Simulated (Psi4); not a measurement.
# CuPH4 (Cu(PH3)H): PBE/6-31G(d) (spherical functions, sweep point 6)

Aim: the vertical ionisation energy of CuPH4 (Cu(PH3)H) at PBE/6-31G* (spherical functions, sweep point 6), from 2 runs. 

The calculation is run with Psi4 1.11.

4 further runs of the same task are left out: 4 set aside as unsound or not needed.

## 1. Starting point

CuPH4 has 6 atoms, charge 0, and is taken as a singlet. As SMILES, `[H][Cu]<-[PH3]`. Geometry: a GFN2-xTB relaxation, a rough one for these elements and not checked as a minimum.

Bond lengths: Cu1–P2 2.233 Å, P2–H3 1.384 Å, P2–H4 1.384 Å, P2–H5 1.383 Å, Cu1–H6 1.489 Å. Angles: Cu1–P2–H3 121.5°, Cu1–P2–H4 121.4°, Cu1–P2–H5 122.2°, P2–Cu1–H6 179.7°, H3–P2–H4 94.9°, H3–P2–H5 95.0°, H4–P2–H5 94.9°.

## 2. The energy at PBE/6-31G(d) (spherical functions, sweep point 6)

Contents of cuh4p.py:

```python
import psi4

psi4.set_memory(1600000000)
psi4.set_num_threads(1)
psi4.set_output_file('output.dat', False)

geom = psi4.geometry("""
0 1
Cu     0.00459203     0.02186413    -3.03159314
P      0.00389284     0.00260782     1.18899678
H      1.44548931    -1.70583688     2.54718074
H     -2.18903985    -0.42286401     2.55101688
H      0.73943094     2.08238370     2.58994524
H     -0.00436527     0.02184523    -5.84554651
units bohr
symmetry c1
""")

psi4.set_options(dict(basis='6-31G*', puream=True, scf_type='pk', dft_radial_points=99, dft_spherical_points=590))

E = psi4.energy("PBE")
print('E =', round(E, 9))
```

Run with:

```
$ python cuh4p.py
```

output.dat:

```text
[...]
  Running in c1 symmetry.
[...]
  Nuclear repulsion =  148.284566533657596
[...]
  Multiplicity = 1
[...]
  Nalpha       = 24
  Nbeta        = 24
[...]
    Number of basis functions: 60
[...]
   @RKS iter   1: -1980.35302631376135    1.05492e+00   5.54720e-02 ADIIS/DIIS
[...]
   @RKS iter  12: -1983.48303088792477   -3.91287e-09   2.52447e-07 DIIS
[...]
    Orbital Energies [Eh]
    ---------------------
    Doubly Occupied:
       1A   -321.461045     2A    -76.329984     3A    -38.265266
       4A    -33.569747     5A    -33.554650     6A    -33.554616
       7A     -6.341231     8A     -4.557753     9A     -4.557750
      10A     -4.554083    11A     -4.069170    12A     -2.623319
      13A     -2.594532    14A     -2.594476    15A     -0.636272
      16A     -0.388342    17A     -0.388068    18A     -0.344020
      19A     -0.235375    20A     -0.166637    21A     -0.165159
      22A     -0.165042    23A     -0.136884    24A     -0.136883
[...]
  @RKS Final Energy: -1983.48303088792477
   => Energetics <=
    Nuclear Repulsion Energy =            148.2845665336575962
    One-Electron Energy =               -3056.4658898272741681
    Two-Electron Energy =                1016.2139241397070464
    DFT Exchange-Correlation Energy =     -91.5156317340154288
    Empirical Dispersion Energy =           0.0000000000000000
    VV10 Nonlocal Energy =                  0.0000000000000000
    Total Energy =                      -1983.4830308879247696
[...]
 Multipole Moments:
 ------------------------------------------------------------------------------------
     Multipole            Electronic (a.u.)      Nuclear  (a.u.)        Total (a.u.)
 ------------------------------------------------------------------------------------
 L = 1.  Multiply by 2.5417464519 to convert [e a0] to [Debye]
 Dipole X            :          0.0160781           -0.0134622            0.0026159
 Dipole Y            :          0.0489535           -0.0531562           -0.0042027
 Dipole Z            :         -4.6037361            6.3051960            1.7014599
 Magnitude           :                                                    1.7014671
[...]
```

On the terminal:

```text
E = -1983.483030888
```

It took 8.7 s on 1 thread of Intel Xeon Platinum 8488C (Sapphire Rapids), shared host; peak memory 0.73 GiB.

## 3. The doublet cation, same level

Contents of job.py:

```python
import psi4

psi4.set_memory(1600000000)
psi4.set_num_threads(1)
psi4.core.set_output_file('output.dat', False)

mol = psi4.geometry("""
1 2
Cu     0.00459203     0.02186413    -3.03159314
P      0.00389284     0.00260782     1.18899678
H      1.44548931    -1.70583688     2.54718074
H     -2.18903985    -0.42286401     2.55101688
H      0.73943094     2.08238370     2.58994524
H     -0.00436527     0.02184523    -5.84554651
units bohr
symmetry c1
""")

psi4.set_options(dict(reference='uks', puream=True, scf_type='pk', dft_radial_points=99, dft_spherical_points=590, maxiter=150))

energy_value, wavefunction = psi4.energy("pbe/6-31G*", molecule=mol, return_wfn=True)
print('E =', round(energy_value, 9))
for k, v in sorted(psi4.core.scalar_variables().items()):
    print(f'{k:45s} {v:18.10f}')
```

Run with:

```
$ python job.py
```

output.dat:

```text
[...]
  Running in c1 symmetry.
[...]
  Nuclear repulsion =  148.284566533657596
[...]
  Multiplicity = 2
[...]
  Nalpha       = 24
  Nbeta        = 23
[...]
    Number of basis functions: 60
[...]
   @UKS iter   1: -1979.74411143166003    1.66384e+00   5.56585e-02 DIIS/ADIIS
[...]
   @UKS iter  14: -1983.19067867739182   -3.52431e-08   8.21837e-07 DIIS
[...]
   @S^2 Observed:                7.506966908E-01
[...]
    Orbital Energies [Eh]
    ---------------------
    Alpha Occupied:
       1A   -321.773703     2A    -76.524073     3A    -38.582154
       4A    -33.893806     5A    -33.866006     6A    -33.865981
       7A     -6.539496     8A     -4.755314     9A     -4.755309
      10A     -4.752883    11A     -4.392652    12A     -2.962018
      13A     -2.909218    14A     -2.909163    15A     -0.832640
      16A     -0.591430    17A     -0.578753    18A     -0.578533
      19A     -0.506921    20A     -0.475332    21A     -0.475292
      22A     -0.467556    23A     -0.449110    24A     -0.449105
    Alpha Virtual:
      25A     -0.257269    26A     -0.257044    27A     -0.211460
[...]
  @UKS Final Energy: -1983.19067867739182
   => Energetics <=
    Nuclear Repulsion Energy =            148.2845665336575962
    One-Electron Energy =               -3043.7370171924699207
    Two-Electron Energy =                1003.5252028657300798
    DFT Exchange-Correlation Energy =     -91.2634308843096136
    Empirical Dispersion Energy =           0.0000000000000000
    VV10 Nonlocal Energy =                  0.0000000000000000
    Total Energy =                      -1983.1906786773918157
[...]
 Multipole Moments:
 ------------------------------------------------------------------------------------
     Multipole            Electronic (a.u.)      Nuclear  (a.u.)        Total (a.u.)
 ------------------------------------------------------------------------------------
 L = 1.  Multiply by 2.5417464519 to convert [e a0] to [Debye]
 Dipole X            :          0.0140703           -0.0134622            0.0006081
 Dipole Y            :          0.0494259           -0.0531562           -0.0037303
 Dipole Z            :         -5.4249422            6.3051960            0.8802538
 Magnitude           :                                                    0.8802619
[...]
```

The script printed:

```text
E = -1983.190678677
CURRENT ENERGY                                  -1983.1906786774
CURRENT REFERENCE ENERGY                        -1983.1906786774
DD SOLVATION ENERGY                                 0.0000000000
DFT FUNCTIONAL TOTAL ENERGY                     -1983.1906786774
DFT TOTAL ENERGY                                -1983.1906786774
DFT VV10 ENERGY                                     0.0000000000
DFT XC ENERGY                                     -91.2634308843
GRID ELECTRONS ALPHA                               23.9999999395
GRID ELECTRONS BETA                                22.9999999348
GRID ELECTRONS TOTAL                               46.9999998742
NUCLEAR REPULSION ENERGY                          148.2845665337
ONE-ELECTRON ENERGY                             -3043.7370171925
PCM POLARIZATION ENERGY                             0.0000000000
PE ENERGY                                           0.0000000000
SCF ITERATION ENERGY                            -1983.1906786774
SCF ITERATIONS                                     14.0000000000
SCF TOTAL ENERGY                                -1983.1906786774
TWO-ELECTRON ENERGY                              1003.5252028657
XC GRID RADIAL POINTS                              99.0000000000
XC GRID SPHERICAL POINTS                          590.0000000000
XC GRID TOTAL POINTS                           335136.0000000000
```

Run time: 13 s. Hardware: 1 thread of Intel Xeon Platinum 8488C (Sapphire Rapids), shared host; peak memory 0.73 GiB.

## 4. Outcome

Level: PBE/6-31G* (spherical functions, sweep point 6).

| quantity | value |
| --- | --- |
| singlet CuPH4: total energy | -1983.48303 Eh |
| singlet CuPH4: dipole moment | 4.32 D |
| singlet CuPH4: HOMO energy | -3.72 eV |
| singlet CuPH4: LUMO energy | -1.33 eV |
| singlet CuPH4: HOMO–LUMO gap | 2.40 eV |
| doublet cation: total energy | -1983.19068 Eh |
| doublet cation: HOMO energy (highest over α and β) | -11.81 eV |
| doublet cation: LUMO energy (lowest over α and β) | -11.59 eV |
| doublet cation: ⟨S²⟩ | 0.751 |
| vertical ionisation energy (to the doublet cation) | 7.955 eV |

**Reading.** Removing an electron at fixed nuclei costs 7.96 eV (183 kcal/mol). −ε(HOMO) before ionisation, 3.72 eV, is 4.23 eV below this ionisation energy.
